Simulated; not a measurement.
# LiHF2: the cost of one run

All numbers are computed with an electronic-structure code through its Python package. Level of theory: DFT r2SCAN, plane waves, PAW.

## 1. The structure

Symmetry: C2/m, No. 12, monoclinic system. The conventional cell has a = 5.095 Å, b = 3.070 Å, c = 4.903 Å, α = 90.00°, β = 121.02°, γ = 90.00°. Li (site symmetry 2/m) has 6 F at 2.00 to 2.04 Å as nearest neighbours. H (site symmetry 2/m) is surrounded by 2 F at 1.14 Å. F (site symmetry m) is surrounded by 1 H at 1.14 Å.

The script holds or builds the structure itself.

## 2. The script

lihf2.py

```python
"""Frozen displacement of one atom in LiHF2."""

import warnings

import dft
import numpy as np

SETTINGS = {
    "scf_tol": 1e-05,
    "occupations": "Fixed",
    "ecut": 630,
    "functional": "r2scan",
    "kmesh": (4, 4, 3),
}

warnings.simplefilter("ignore", dft.DeckWarning)

lattice = dft.Lattice.of(
    (2.547496, -1.534899, 0.0),
    (2.547496, 1.534899, 0.0),
    (-2.526944, 0.0, 4.20152),
)
sites = [
    ("Li", (0.0, 0.0, 0.0)),
    ("H", (0.0, 0.0, 0.5)),
    ("F", (0.209803, 0.209803, 0.750702)),
    ("F", (0.790197, 0.790197, 0.249298)),
]
cell = dft.Crystal(lattice=lattice)
for symbol, position in sites:
    cell = cell.atom(symbol, position)

inverse = np.linalg.inv(np.array(cell.lattice.vectors))
home = np.array(cell.sites[3].position)
values = np.linspace(-0.1, 0.1, 5)
energies, pulls = [], []
for shift in values:
    moved = cell.move(3, to=home + shift * inverse[0])
    model = moved.calculation()
    model = model.scf(tolerance=SETTINGS["scf_tol"], algorithm="density_mixing")
    model = model.occupations(SETTINGS["occupations"])
    model = model.basis(SETTINGS["ecut"]).functional(SETTINGS["functional"])
    model = model.kpoints(mesh=SETTINGS["kmesh"])
    model = model.forces()
    data = model.run(threads=1, backend="cpu").report
    energies.append(data["free_energy_ev"])
    pulls.append(data["forces_ev_ang"][3][0])

# the force is minus the slope of the free energy
print("shift (A)   dE (eV)   force along x (eV/A)")
for shift, e, f in zip(values, energies, pulls):
    print(f"{shift:8.3f} {e - energies[2]:10.5f} {f:12.4f}")
print(f"stiffness from energies {2 * np.polyfit(values, energies, 2)[0]:.3f}, from forces {-np.polyfit(values, pulls, 1)[0]:.3f} eV/A^2")
```

## 3. Launch

Started as:

```console
$ python lihf2.py
```

Q: Estimate wall time and peak memory on 1 thread of Arm Neoverse V1, shared host.

About 20 s, with a peak of 0.47 GiB.
